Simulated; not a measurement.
**CH6ClFSi2: vertical spin-state energies in Python**

Which spin state of CH6ClFSi2 lies lowest at this geometry? The task is vertical spin-state energies, for CH6ClFSi2. SMILES: FC([SiH3])([SiH3])Cl.

All numbers are computed with an electronic-structure code, driven from Python. Level of theory: PBE/def2-SVPD.

### Step 1. The system

Bond lengths: F1–C2 1.306 Å, C2–Si3 1.808 Å, C2–Si4 1.828 Å, C2–Cl5 1.784 Å, Si3–H6 1.509 Å, Si3–H7 1.545 Å, Si3–H8 1.450 Å, Si4–H9 1.537 Å, Si4–H10 1.421 Å, Si4–H11 1.504 Å. Angles (14 of 18 angles, heavy atoms first): F1–C2–Si3 108.3°, F1–C2–Si4 112.2°, F1–C2–Cl5 110.2°, Si3–C2–Si4 107.0°, Si3–C2–Cl5 111.0°, Si4–C2–Cl5 108.1°, C2–Si3–H6 112.8°, C2–Si3–H7 112.8°, C2–Si3–H8 115.1°, C2–Si4–H9 108.7°, C2–Si4–H10 115.7°, C2–Si4–H11 110.5°, H6–Si3–H7 104.0°, H6–Si3–H8 106.5°.

ch6clfsi2.xyz, read by the script:

```xyz
11

F    -1.60130    1.01380    0.07990
C    -0.35760    0.69490   -0.15960
Si    0.41630    0.21510    1.40180
Si   -0.21670   -0.73520   -1.28900
Cl    0.49920    2.07340   -0.90070
H     0.44760    1.33770    2.40920
H     1.90040   -0.18210    1.23800
H    -0.19470   -0.91860    2.06720
H    -0.99790   -1.91550   -0.68990
H     1.10530   -1.18230   -1.55550
H    -0.93530   -0.45840   -2.58080
```

### Step 2. The code

Input file spin.py:

```python
"""Vertical spin-state energies of CH6ClFSi2."""

import dft


def main() -> None:
    molecule = dft.Crystal.molecule_from_extxyz("ch6clfsi2.xyz")

    setup = molecule.calculation()
    setup = setup.basis(gaussian="def2-SVPD").functional("pbe")
    found = {}
    for unpaired in [0, 2]:
        summary = setup.spin("collinear", total=unpaired).run().report
        s = unpaired / 2
        found[unpaired] = summary["free_energy_ev"]
        print(f"2S+1 = {unpaired + 1}: E = {found[unpaired]:.5f} eV, <S^2> = {abs(summary['mean_field']['state']['spin_squared']):.3f} (pure state {s * (s + 1):.2f})")
    lowest = min(found, key=found.get)
    for unpaired, e in found.items():
        print(f"multiplicity {unpaired + 1}: {(e - found[lowest]):.3f} eV above the lowest")


if __name__ == "__main__":
    main()
```

### Step 3. The input behind the calls

The package turns the script's settings into the engine's input (first run):

```yaml
crystal:
  periodic: [false, false, false]
  atoms:
    - { symbol: F, position_ang: [-1.6013, 1.0138, 0.0799] }
    - { symbol: C, position_ang: [-0.3576, 0.6949, -0.1596] }
    - { symbol: Si, position_ang: [0.4163, 0.2151, 1.4018] }
    - { symbol: Si, position_ang: [-0.2167, -0.7352, -1.289] }
    - { symbol: Cl, position_ang: [0.4992, 2.0734, -0.9007] }
    - { symbol: H, position_ang: [0.4476, 1.3377, 2.4092] }
    - { symbol: H, position_ang: [1.9004, -0.1821, 1.238] }
    - { symbol: H, position_ang: [-0.1947, -0.9186, 2.0672] }
    - { symbol: H, position_ang: [-0.9979, -1.9155, -0.6899] }
    - { symbol: H, position_ang: [1.1053, -1.1823, -1.5555] }
    - { symbol: H, position_ang: [-0.9353, -0.4584, -2.5808] }
basis:
  gaussian:
    orbitals: def2-SVPD
hamiltonian:
  xc: pbe
magnetization:
  spin_polarized: true
  initial_magnetization: 0.0
```

### Step 4. Launch

Command:

```
$ python spin.py
```

The program printed:

```text
2S+1 = 1: E = -32099.28355 eV, <S^2> = 0.000 (pure state 0.00)
2S+1 = 3: E = -32094.26986 eV, <S^2> = 2.002 (pure state 2.00)
multiplicity 1: 0.000 eV above the lowest
multiplicity 3: 5.014 eV above the lowest
```

It took 42 s on 1 thread of Arm Neoverse V1, shared host; peak memory 0.4 GiB.

### Step 5. Inputs of later runs

The engine's inputs for the other runs:

Run 2, against run 1:

```diff
@@ -22 +22 @@
-  initial_magnetization: 0.0
+  initial_magnetization: 2.0
```

### Step 6. What each run gave

From the records of these 2 runs:

```csv
run,2S+1,energy from run 1 (eV),<S²>,SCF cycles,CPU time (s)
1,1,0.0000,0.00,16,12
2,3,5.0137,2.00,59,30
```

### Step 7. Outcome

| quantity | value |
| --- | --- |
| runs compared | 2 |
| lowest | run 1 (2S+1 = 1) |
| next above it by | 5.014 eV |

**Reading.** In order: multiplicity 1 (+0.00 eV) and multiplicity 3 (+5.01 eV), all at the one geometry. The geometry is a force-field or estimated start, not a minimum of this method, and the basis set is short of its limit. All parts are taken at fixed geometry, without zero-point energy.
